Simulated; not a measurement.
# KBe2: structure types compared, part 2 of 4

2 trial structures of KBe2 are relaxed, then compared.

DFT PBE, scalar-relativistic, plane waves, PAW. Earlier steps stand in the parts before.

## 3. Coarse relaxation (candidate A)

input.yaml

```yaml
crystal:
  lattice:
    - [5.5506470062, 0.0, 0.0]
    - [0.0, 5.5506470062, 0.0]
    - [0.0, 0.0, 3.5751772946]
  atoms:
    - { symbol: K, position: [0.0, 0.0, 0.0] }
    - { symbol: K, position: [0.5, 0.5, 0.5] }
    - { symbol: Be, position: [0.306, 0.306, 0.0] }
    - { symbol: Be, position: [0.194, 0.806, 0.5] }
    - { symbol: Be, position: [0.694, 0.694, 0.0] }
    - { symbol: Be, position: [0.806, 0.194, 0.5] }
basis:
  ecutwfc: 420
kpoints:
  mp_grid: { grid: [4, 4, 6] }
hamiltonian:
  xc: pbe
scf:
  occupations: { method: gaussian, width: 0.1 }
  lower_state_search: "off"
output:
  forces: true
  stress: true
  eigenvalues: true
relax:
  adjacent_minimum: "off"
  f_tol: 0.04
  max_steps: 70
  cell: { stress_tol: 0.4 }
```

The run is started by

```sh
dft run input.yaml --threads 1 --pin off --max-ram 2560MiB --backend cpu --events-out ev --progress --plain --runs-dir out
```

The log of the run:

```text
Warning: RAYON_NUM_THREADS=1 ignored (pool sized by the plan → 1); use --threads N
Engine: dft, aarch64-unknown-linux-gnu
Pseudopotentials: kind: paw
Pseudopotential: K, paw, valence charge 9, recommended cutoff 420 eV (normal), K.paw
Pseudopotential: Be, paw, valence charge 2, recommended cutoff 420 eV (normal), Be.paw
Functional definition: PBE
  parameter kappa = 0.804
  parameter beta = 0.06672455060314922
  exchange = pbe_x(kappa = kappa, mu = beta*pi^2/3)
  correlation = pbe_c(beta = beta)
Crystal: 6 atoms, lattice volume = 110.150 Å³
Basis set: ecut = 420 eV, 2127 PW (Γ), exchange–correlation on 80×80×48 points (8 copies of the dense FFT grid, shifted against one another)
Bands: 19, of which v1, the nominal top of the filled ones, is band 13 counted from 1 (12 counted from 0)
Symmetry: 16 space group operations
Space group: P42/mnm (ITA 136), of the structure as read, at distance tolerance 4.8e-5 Å
k-points: 24 of 96
Non-local potential: K, projectors of the file, l = 0: 3, l = 1: 2, l = 2: 2
Non-local potential: Be, projectors of the file, l = 0: 2, l = 1: 2, l = 2: 1
PAW form: soft (Blöchl's): semilocal exchange-correlation on the pseudo side does not see the compensation charge
PAW one-centre angular grid: K, 110 points (default); XC on 64 Gauss nodes
PAW one-centre angular grid: Be, 110 points (default); XC on 64 Gauss nodes
Initial density: superposition of atomic densities (neutral atoms: chi_scale 0, normalization atom), corrected by the library's trained network
Initial wavefunctions: pseudopotential atomic-orbital guess
Functional: x = pbe(κ = 0.804, μ = 0.2195149727645171), c = pbe(β = 0.06672455060314922)
SCF iter   1: F=—  HF=-3427.885883 eV  |F-HF|=—  |Δ(HF+E_count)|=         —  Δρ=6.71e-3  dr2=6.74e-2  ethr=1.77e-3  ⟨swp⟩=6.3  Hψ=2587  notcnv=0
preconditioner: auto → Kerker (q_TF=auto, 2.145 Å⁻¹)  [metal: Δε(μ)=0.016 eV  Ē_g=10.618 eV  σ=0.100 eV  W_gap=0.09  n_scr=18 (ndim 8)  ℏωp=16.6 eV  f_vac=0.000  D(μ)=3.45/eV (n_scr^D=30)]
SCF iter   2: F=—  HF=-3427.870886 eV  |F-HF|=—  |Δ(HF+E_count)|=   1.50e-2  Δρ=3.79e-3  dr2=2.27e-2  ethr=2.59e-4  ⟨swp⟩=1.0  Hψ=650  notcnv=0  defer=2
SCF iter   3: F=—  HF=-3427.864790 eV  |F-HF|=—  |Δ(HF+E_count)|=   6.10e-3  Δρ=7.67e-4  dr2=1.04e-3  ethr=8.74e-5  ⟨swp⟩=2.8  Hψ=758  notcnv=0  defer=2
SCF iter   4: F=—  HF=-3427.864562 eV  |F-HF|=—  |Δ(HF+E_count)|=   2.29e-4  Δρ=1.77e-4  dr2=4.03e-5  ethr=3.99e-6  ⟨swp⟩=2.4  Hψ=616  notcnv=0  defer=2
SCF iter   5: F=—  HF=-3427.864694 eV  |F-HF|=—  |Δ(HF+E_count)|=   1.33e-4  Δρ=3.39e-5  dr2=1.54e-6  ethr=1.55e-7  ⟨swp⟩=2.1  Hψ=740  notcnv=0  defer=2
SCF iter   6: F=-3427.864695 eV  HF=-3427.864695 eV  |F-HF|=1.58e-8  |Δ(HF+E_count)|=   5.84e-7  Δρ=7.30e-6  dr2=7.08e-8  ethr=3.85e-10  ⟨swp⟩=7.5  Hψ=2339  notcnv=0
SCF 1 converged in 6 iterations: F = -3427.864695 eV  dr2 = 7.08e-8
relax step   1: F+E_penalty+E_count = -3427.86469488 eV  Δ(F+E_penalty+E_count) = +0.000e0 eV  max|allowed force component| = 6.495e-1 eV/Å  Δτ_max = 0.0000 Å  P = +21.225 GPa  Ω = 110.150 Å³  (6 SCF iters, dr2 threshold 1.00e-7 eV, accepted)
Crystal: 6 atoms, lattice volume = 121.466 Å³
Basis set: ecut = 420 eV, 2393 PW (Γ), exchange–correlation on 80×80×48 points (8 copies of the dense FFT grid, shifted against one another)
Initial density: handed on by an earlier stage of this run
Initial wavefunctions: those handed on with the density
iter 1 solved again at ethr=6.38e-5 eV; its pass at ethr=3.10e-3 eV (dr2=1.66e-2 eV) is discarded
SCF iter   1: F=—  HF=-3429.394480 eV  |F-HF|=—  |Δ(HF+E_count)|=         —  Δρ=2.83e-3  dr2=1.66e-2  ethr=6.38e-5  ⟨swp⟩=1.0  Hψ=2685  notcnv=0
preconditioner: auto → Kerker (q_TF=auto, 2.110 Å⁻¹)  [metal: Δε(μ)=0.025 eV  Ē_g=10.419 eV  σ=0.100 eV  W_gap=0.14  n_scr=18 (ndim 8)  ℏωp=15.8 eV  f_vac=0.000  D(μ)=3.40/eV (n_scr^D=22)]
SCF iter   2: F=—  HF=-3429.390933 eV  |F-HF|=—  |Δ(HF+E_count)|=   3.55e-3  Δρ=1.66e-3  dr2=6.10e-3  ethr=6.37e-5  ⟨swp⟩=1.9  Hψ=662  notcnv=0
SCF iter   3: F=—  HF=-3429.389469 eV  |F-HF|=—  |Δ(HF+E_count)|=   1.46e-3  Δρ=4.10e-4  dr2=2.87e-4  ethr=2.34e-5  ⟨swp⟩=2.5  Hψ=729  notcnv=0
SCF iter   4: F=—  HF=-3429.389797 eV  |F-HF|=—  |Δ(HF+E_count)|=   3.28e-4  Δρ=7.49e-5  dr2=6.83e-6  ethr=1.10e-6  ⟨swp⟩=2.4  Hψ=670  notcnv=0
SCF iter   5: F=-3429.389799 eV  HF=-3429.389799 eV  |F-HF|=2.00e-9  |Δ(HF+E_count)|=   2.14e-6  Δρ=1.19e-5  dr2=2.37e-7  ethr=2.31e-9  ⟨swp⟩=6.2  Hψ=2254  notcnv=0
SCF 2 converged in 5 iterations: F = -3429.389799 eV  dr2 = 2.37e-7
relax step   2: F+E_penalty+E_count = -3429.38979908 eV  Δ(F+E_penalty+E_count) = -1.525e0 eV  max|allowed force component| = 2.845e-1 eV/Å  Δτ_max = 0.0286 Å  P = +16.041 GPa  Ω = 121.466 Å³  energy of the carried Pulay correction = -7.936e-4 eV  (5 SCF iters, dr2 threshold 6.00e-7 eV, accepted)
Crystal: 6 atoms, lattice volume = 134.114 Å³
Basis set: ecut = 420 eV, 2617 PW (Γ), exchange–correlation on 80×80×48 points (8 copies of the dense FFT grid, shifted against one another)
iter 1 solved again at ethr=5.56e-5 eV; its pass at ethr=3.10e-3 eV (dr2=1.45e-2 eV) is discarded
SCF iter   1: F=—  HF=-3430.584852 eV  |F-HF|=—  |Δ(HF+E_count)|=         —  Δρ=2.35e-3  dr2=1.45e-2  ethr=5.56e-5  ⟨swp⟩=1.0  Hψ=2651  notcnv=0
preconditioner: auto → Kerker (q_TF=auto, 2.076 Å⁻¹)  [metal: Δε(μ)=0.074 eV  Ē_g=10.271 eV  σ=0.100 eV  W_gap=0.40  n_scr=18 (ndim 8)  ℏωp=15.0 eV  f_vac=0.000  D(μ)=4.08/eV (n_scr^D=30)]
SCF iter   2: F=—  HF=-3430.581976 eV  |F-HF|=—  |Δ(HF+E_count)|=   2.88e-3  Δρ=1.43e-3  dr2=5.68e-3  ethr=5.56e-5  ⟨swp⟩=1.0  Hψ=456  notcnv=0
SCF iter   3: F=—  HF=-3430.580547 eV  |F-HF|=—  |Δ(HF+E_count)|=   1.43e-3  Δρ=3.25e-4  dr2=2.23e-4  ethr=2.19e-5  ⟨swp⟩=2.9  Hψ=749  notcnv=0
SCF iter   4: F=—  HF=-3430.581202 eV  |F-HF|=—  |Δ(HF+E_count)|=   6.55e-4  Δρ=6.86e-5  dr2=8.47e-6  ethr=8.56e-7  ⟨swp⟩=2.3  Hψ=654  notcnv=0
SCF iter   5: F=-3430.581204 eV  HF=-3430.581204 eV  |F-HF|=5.16e-9  |Δ(HF+E_count)|=   1.78e-6  Δρ=1.10e-5  dr2=2.32e-7  ethr=2.31e-9  ⟨swp⟩=4.3  Hψ=2235  notcnv=0
SCF 3 converged in 5 iterations: F = -3430.581204 eV  dr2 = 2.32e-7
relax step   3: F+E_penalty+E_count = -3430.58120384 eV  Δ(F+E_penalty+E_count) = -1.191e0 eV  max|allowed force component| = 7.625e-2 eV/Å  Δτ_max = 0.0071 Å  P = +11.861 GPa  Ω = 134.114 Å³  energy of the carried Pulay correction = -1.594e-3 eV  (5 SCF iters, dr2 threshold 6.00e-7 eV, accepted)
[... from here on, the SCF cycles and remarks between the steps are left out ...]
relax step   4: F+E_penalty+E_count = -3431.49390029 eV  Δ(F+E_penalty+E_count) = -9.127e-1 eV  max|allowed force component| = 4.290e-2 eV/Å  Δτ_max = 0.0081 Å  P = +8.647 GPa  Ω = 147.311 Å³  energy of the carried Pulay correction = -2.347e-3 eV  (5 SCF iters, dr2 threshold 6.00e-7 eV, accepted)
relax step   5: F+E_penalty+E_count = -3432.19332310 eV  Δ(F+E_penalty+E_count) = -6.994e-1 eV  max|allowed force component| = 1.095e-1 eV/Å  Δτ_max = 0.0222 Å  P = +6.189 GPa  Ω = 160.648 Å³  energy of the carried Pulay correction = -3.034e-3 eV  (6 SCF iters, dr2 threshold 6.00e-7 eV, accepted)
relax step   6: F+E_penalty+E_count = -3432.70293321 eV  Δ(F+E_penalty+E_count) = -5.096e-1 eV  max|allowed force component| = 1.532e-1 eV/Å  Δτ_max = 0.0337 Å  P = +4.389 GPa  Ω = 172.812 Å³  energy of the carried Pulay correction = -3.607e-3 eV  (6 SCF iters, dr2 threshold 6.00e-7 eV, accepted)
relax step   7: F+E_penalty+E_count = -3433.10720015 eV  Δ(F+E_penalty+E_count) = -4.043e-1 eV  max|allowed force component| = 1.962e-1 eV/Å  Δτ_max = 0.0480 Å  P = +2.964 GPa  Ω = 183.711 Å³  energy of the carried Pulay correction = -4.081e-3 eV  (6 SCF iters, dr2 threshold 6.00e-7 eV, accepted)
relax step   8: F+E_penalty+E_count = -3433.46364370 eV  Δ(F+E_penalty+E_count) = -3.564e-1 eV  max|allowed force component| = 2.866e-1 eV/Å  Δτ_max = 0.0653 Å  P = +1.909 GPa  Ω = 189.744 Å³  energy of the carried Pulay correction = -4.329e-3 eV  (6 SCF iters, dr2 threshold 6.00e-7 eV, accepted)
relax step   9: F+E_penalty+E_count = -3433.85402168 eV  Δ(F+E_penalty+E_count) = -3.904e-1 eV  max|allowed force component| = 3.713e-1 eV/Å  Δτ_max = 0.0850 Å  P = +0.802 GPa  Ω = 196.223 Å³  energy of the carried Pulay correction = -4.585e-3 eV  (6 SCF iters, dr2 threshold 6.00e-7 eV, accepted)
relax step  10: F+E_penalty+E_count = -3434.34073940 eV  Δ(F+E_penalty+E_count) = -4.867e-1 eV  max|allowed force component| = 4.784e-1 eV/Å  Δτ_max = 0.1055 Å  P = -0.225 GPa  Ω = 200.120 Å³  energy of the carried Pulay correction = -4.735e-3 eV  (6 SCF iters, dr2 threshold 6.00e-7 eV, accepted)
relax step  11: F+E_penalty+E_count = -3434.88495256 eV  Δ(F+E_penalty+E_count) = -5.442e-1 eV  max|allowed force component| = 3.222e-1 eV/Å  Δτ_max = 0.1330 Å  P = -0.962 GPa  Ω = 201.564 Å³  energy of the carried Pulay correction = -4.789e-3 eV  (6 SCF iters, dr2 threshold 6.00e-7 eV, accepted)
relax step  12: F+E_penalty+E_count = -3434.47794639 eV  Δ(F+E_penalty+E_count) = +4.070e-1 eV  max|allowed force component| = 1.826e0 eV/Å  Δτ_max = 0.1938 Å  P = +1.185 GPa  Ω = 189.878 Å³  energy of the carried Pulay correction = -4.335e-3 eV  (6 SCF iters, dr2 threshold 6.00e-7 eV, rejected (line search))
relax step  13: F+E_penalty+E_count = -3435.04358972 eV  Δ(F+E_penalty+E_count) = -1.586e-1 eV  max|allowed force component| = 2.277e-1 eV/Å  Δτ_max = 0.0200 Å  P = -0.889 GPa  Ω = 195.176 Å³  energy of the carried Pulay correction = -4.545e-3 eV  (8 SCF iters, accepted)
relax step  14: F+E_penalty+E_count = -3435.14218433 eV  Δ(F+E_penalty+E_count) = -9.859e-2 eV  max|allowed force component| = 2.076e-2 eV/Å  Δτ_max = 0.0314 Å  P = -0.429 GPa  Ω = 187.840 Å³  energy of the carried Pulay correction = -4.252e-3 eV  (5 SCF iters, dr2 threshold 6.00e-7 eV, accepted)
relax step  15: F+E_penalty+E_count = -3435.17501611 eV  Δ(F+E_penalty+E_count) = -3.283e-2 eV  max|allowed force component| = 1.558e-2 eV/Å  Δτ_max = 0.0182 Å  P = -0.143 GPa  Ω = 178.832 Å³  energy of the carried Pulay correction = -3.873e-3 eV  (5 SCF iters, dr2 threshold 6.00e-7 eV, accepted)
relax step  16: F+E_penalty+E_count = -3435.72489275 eV  Δ(F+E_penalty+E_count) = -5.499e-1 eV  max|allowed force component| = 1.675e-2 eV/Å  Δτ_max = 0.0000 Å  P = +2.176 GPa  Ω = 178.832 Å³  stress off target by 5.81e0 GPa  SCF on the basis re-selected at this cell (its energy is not comparable with the rows above)  (7 SCF iters)
relax step  17: F+E_penalty+E_count = -3435.90688438 eV  Δ(F+E_penalty+E_count) = -1.820e-1 eV  max|allowed force component| = 2.196e-2 eV/Å  Δτ_max = 0.0043 Å  P = +1.522 GPa  Ω = 185.799 Å³  energy of the carried Pulay correction = -3.434e-4 eV  (5 SCF iters, dr2 threshold 6.00e-7 eV, accepted)
relax step  18: F+E_penalty+E_count = -3436.03060035 eV  Δ(F+E_penalty+E_count) = -1.237e-1 eV  max|allowed force component| = 3.800e-3 eV/Å  Δτ_max = 0.0074 Å  P = +1.006 GPa  Ω = 192.958 Å³  energy of the carried Pulay correction = -7.984e-4 eV  (5 SCF iters, dr2 threshold 6.00e-7 eV, accepted)
relax step  19: F+E_penalty+E_count = -3436.10998874 eV  Δ(F+E_penalty+E_count) = -7.939e-2 eV  max|allowed force component| = 9.879e-3 eV/Å  Δτ_max = 0.0011 Å  P = +0.572 GPa  Ω = 199.587 Å³  energy of the carried Pulay correction = -1.330e-3 eV  (5 SCF iters, dr2 threshold 6.00e-7 eV, accepted)
relax step  20: F+E_penalty+E_count = -3436.15423174 eV  Δ(F+E_penalty+E_count) = -4.424e-2 eV  max|allowed force component| = 1.065e-2 eV/Å  Δτ_max = 0.0005 Å  P = +0.266 GPa  Ω = 205.078 Å³  energy of the carried Pulay correction = -1.844e-3 eV  (5 SCF iters, dr2 threshold 6.00e-7 eV, accepted)
relax step  21: F+E_penalty+E_count = -3436.16598999 eV  Δ(F+E_penalty+E_count) = -1.176e-2 eV  max|allowed force component| = 5.469e-4 eV/Å  Δτ_max = 0.0024 Å  P = +0.043 GPa  Ω = 210.413 Å³  energy of the carried Pulay correction = -2.329e-3 eV  (5 SCF iters, dr2 threshold 6.00e-7 eV, accepted)
Basis set: ecut = 420 eV, 4137 PW (Γ), exchange–correlation on 80×80×90 points (8 copies of the dense FFT grid, shifted against one another)
iter 1 solved again at ethr=5.40e-6 eV; its pass at ethr=3.10e-3 eV (dr2=1.40e-3 eV) is discarded
SCF iter   1: F=—  HF=-3436.170405 eV  |F-HF|=—  |Δ(HF+E_count)|=         —  Δρ=1.00e-4  dr2=3.18e-6  ethr=5.40e-6  ⟨swp⟩=2.1  Hψ=3418  notcnv=0
eigensolver tolerance schedule: the retry pair's looser diagonalisation over-reported the residual by 440.80 of it (diagonalisation noise at 3.34 of the residual, at the tolerance the schedule requests for it); recorded, not acted on — ethr = c·dr2/N_el stays at c = 1.0e-1
preconditioner: auto → Kerker (q_TF=auto, 1.925 Å⁻¹)  [metal: Δε(μ)=0.078 eV  Ē_g=3.137 eV  σ=0.100 eV  W_gap=0.41  n_scr=26 (ndim 8)  ℏωp=8.1 eV  f_vac=0.000  D(μ)=5.21/eV (n_scr^D=28)]
SCF iter   2: F=—  HF=-3436.170418 eV  |F-HF|=—  |Δ(HF+E_count)|=   1.23e-5  Δρ=5.22e-5  dr2=8.23e-7  ethr=1.22e-8  ⟨swp⟩=2.0  Hψ=769  notcnv=0
SCF iter   3: F=—  HF=-3436.170431 eV  |F-HF|=—  |Δ(HF+E_count)|=   1.38e-5  Δρ=3.66e-6  dr2=1.22e-8  ethr=3.17e-9  ⟨swp⟩=2.0  Hψ=785  notcnv=0
SCF iter   4: F=-3436.170432 eV  HF=-3436.170432 eV  |F-HF|=1.61e-9  |Δ(HF+E_count)|=   7.70e-8  Δρ=8.66e-7  dr2=2.70e-9  ethr=1.48e-11  ⟨swp⟩=5.7  Hψ=1882  notcnv=0
SCF 22 converged in 4 iterations: F = -3436.170432 eV  dr2 = 2.70e-9
relax step  22: F+E_penalty+E_count = -3436.17043151 eV  Δ(F+E_penalty+E_count) = -4.442e-3 eV  max|allowed force component| = 5.237e-4 eV/Å  Δτ_max = 0.0000 Å  P = +0.060 GPa  Ω = 210.413 Å³  stress off target by 7.83e-2 GPa  SCF on the basis re-selected at this cell (its energy is not comparable with the rows above)  (4 SCF iters)
basis re-selected at this cell: Δ(F+E_penalty+E_count) = -4.442e-3 eV, ΔP = +0.017 GPa vs the last step (what re-selecting the basis moved, of the pressure what is left beyond the Pulay correction that the steps carried, after the strain that the cell walked since its last selection, with what the two solves' SCF thresholds leave and, on support functions, any second-order correction that the steps lacked; it is no measure of the basis error at this ecutwfc). The dense FFT grid was sized anew with the basis: this SCF ran on 40×40×45 points, the steps before it on 40×40×40, so part of this shift can come from that change (see relax.cell in the input reference). This SCF's stress stands 7.83e-2 GPa from its target on what of the cell is left free (relax.cell.stress_tol is 4.00e-1 GPa) and its largest allowed force component is 5.24e-4 eV/Å (relax.f_tol is 4.00e-2 eV/Å): within both
SCF converged after 4 iterations
Free energy (F): -3436.170432 eV
Harris-Foulkes:  -3436.170432 eV  (|F-HF|=1.61e-9)
Internal energy: -3436.144365 eV  (E = F + TS)
E sigma→0 (E₀):  -3436.157398 eV
Entropy (-TS):   -0.026066 eV (-4.344 meV/atom)
Fermi energy:    1.194880 eV
--- Per-component energies (eV) ---
  E_band       = -280.907843
  E_kinetic    = 560.414864
  E_local      = -1555.193702  (includes V_loc(G=0)·N_el)
  E_nonlocal   = 50.473547
  E_hartree    = 559.640020
  E_xc         = -333.247758
  E_vxc        = -391.807733  (∫ρ·V_xc dr)
  E_paw        = -1802.328130  (= ΣΔE_a)
  E_vpaw       = -64.074088  (= ΣTr[D̂ρ^β])
  E_aug_tail   = -0.000008  (compensation charges beyond the density's cutoff)
  E_ewald      = -915.903198
  E_smearing   = -0.026066  (= −TS)
  E_closure    = 0.000000  (closes the sum)
  Σ components = -3436.170432   (vs F -3436.170432, Δ=0.00e0)
--- Forces (eV/Å), atoms counted from 1 ---
  atom   1  K     -0.00000000    -0.00000000     0.00000000
  atom   2  K      0.00000000     0.00000000     0.00000000
  atom   3  Be    -0.00052374    -0.00052374     0.00000000
  atom   4  Be     0.00052374    -0.00052374     0.00000000
  atom   5  Be     0.00052374     0.00052374     0.00000000
  atom   6  Be    -0.00052374     0.00052374     0.00000000
  max |Σ_I F_I| component: 4.16e-17 eV/Å
--- Stress (GPa, compression-positive) ---
        0.050386      -0.000000       0.000000
       -0.000000       0.050386       0.000000
        0.000000       0.000000       0.078312
  P = ⅓ Tr σ = 0.0597 GPa (0.597 kbar)
--- Band table (eV; the first three rows and the last of 24) ---
  k-point 0: bands = ["-29.3992", "-29.3976", "-12.9590", "-12.9590", "-12.9404", "-12.9159", "-12.8930", "-12.8930", "-3.3597", "-2.2518", "0.8810", "0.8987", "0.8987", "1.3279", "1.7386", "2.1162", "2.7327", "2.7327", "2.9782"]
  k-point 1: bands = ["-29.3991", "-29.3978", "-12.9586", "-12.9586", "-12.9396", "-12.9184", "-12.8934", "-12.8934", "-3.2744", "-2.2881", "0.7069", "0.9216", "0.9216", "1.2703", "1.9308", "2.2070", "2.5112", "2.5112", "2.7974"]
  k-point 2: bands = ["-29.3988", "-29.3980", "-12.9578", "-12.9578", "-12.9369", "-12.9247", "-12.8941", "-12.8941", "-3.0395", "-2.4389", "0.5770", "0.9756", "0.9756", "1.0526", "2.1856", "2.1996", "2.1996", "2.4760", "2.5135"]
  k-point 23: bands = ["-29.3983", "-29.3983", "-12.9625", "-12.9625", "-12.9307", "-12.9307", "-12.8990", "-12.8990", "-2.3218", "-2.3218", "0.0819", "0.0819", "0.7766", "0.7766", "0.9177", "0.9177", "2.5339", "2.5339", "4.8495"]
--- Relaxed structure (20 steps of the walk, 19 accepted, 2 SCFs on fresh bases) ---
  F+E_penalty+E_count = -3436.17043151 eV   max|allowed force component| = 5.237e-4 eV/Å   (the final SCF, on the basis selected at the relaxed cell)
  cell:  # Å, volume = 210.4130 Å³
    - [5.761948305584935, 3.317259668810129e-33, 0.0]
    - [1.5331872418870345e-33, 5.761948305584936, 0.0]
    - [0.0, 0.0, 6.337730972686663]
  atoms:
    - { symbol: K, position: [1.530076945681596e-19, 6.348191583146994e-19, 0.0] }
    - { symbol: K, position: [0.49999999999999994, 0.49999999999999994, 0.49999999999999994] }
    - { symbol: Be, position: [0.37147773452939026, 0.37147773452939026, 0.0] }
    - { symbol: Be, position: [0.12852226547060974, 0.8714777345293901, 0.49999999999999994] }
    - { symbol: Be, position: [0.6285222654706095, 0.6285222654706095, 0.0] }
    - { symbol: Be, position: [0.8714777345293901, 0.12852226547060974, 0.49999999999999994] }
```

Wall time 82 s (1 thread of Arm Neoverse V1, shared host); peak memory 0.43 GiB.

The steps of the relaxation:

| step | energy from step 1 (eV/cell) | largest force component (eV/Å) | pressure (GPa) | volume (Å³) |
| --- | --- | --- | --- | --- |
| 1 | 0.0000 | 0.6495 | 21.22 | 110.15 |
| 2 | -1.5251 | 0.2845 | 16.04 | 121.47 |
| 3 | -2.7165 | 0.0763 | 11.86 | 134.11 |
| 4 | -3.6292 | 0.0429 | 8.65 | 147.31 |
| 5 | -4.3286 | 0.1095 | 6.19 | 160.65 |
| 6 | -4.8382 | 0.1532 | 4.39 | 172.81 |
| 7 | -5.2425 | 0.1962 | 2.96 | 183.71 |
| 8 | -5.5989 | 0.2866 | 1.91 | 189.74 |
| 9 | -5.9893 | 0.3713 | 0.80 | 196.22 |
| 10 | -6.4760 | 0.4784 | -0.23 | 200.12 |
| 11 | -7.0203 | 0.3222 | -0.96 | 201.56 |
| 12 | -6.6133 | 1.8263 | 1.18 | 189.88 |
| 13 | -7.1789 | 0.2277 | -0.89 | 195.18 |
| 14 | -7.2775 | 0.0208 | -0.43 | 187.84 |
| 15 | -7.3103 | 0.0156 | -0.14 | 178.83 |
| 16 | -7.8602 | 0.0167 | 2.18 | 178.83 |
| 17 | -8.0422 | 0.0220 | 1.52 | 185.80 |
| 18 | -8.1659 | 0.0038 | 1.01 | 192.96 |
| 19 | -8.2453 | 0.0099 | 0.57 | 199.59 |
| 20 | -8.2895 | 0.0106 | 0.27 | 205.08 |
| 21 | -8.3013 | 0.0005 | 0.04 | 210.41 |
| 22 | -8.3057 | 0.0005 | 0.06 | 210.41 |

Step 1 is the start. Steps 16, 22 each repeat the geometry before them on a plane-wave basis chosen anew, so the energy can jump there without any move. Step 12 was tried and not accepted.

|  | before | after | change |
| --- | --- | --- | --- |
| a (Å) | 5.551 | 5.762 | +3.8 % |
| b (Å) | 5.551 | 5.762 | +3.8 % |
| c (Å) | 3.575 | 6.338 | +77.3 % |
| volume (Å³/atom) | 18.36 | 35.07 | +91.0 % |
| shortest distance (Å) | 2.348 | 2.095 | -10.8 % |
| space group (0.01 Å) | P4_2/mnm | P4_2/mnm | same |

The run keeps the 16 symmetry operations of the start, so it could not have lowered the symmetry.

(Part 2 of 4 ends here.)
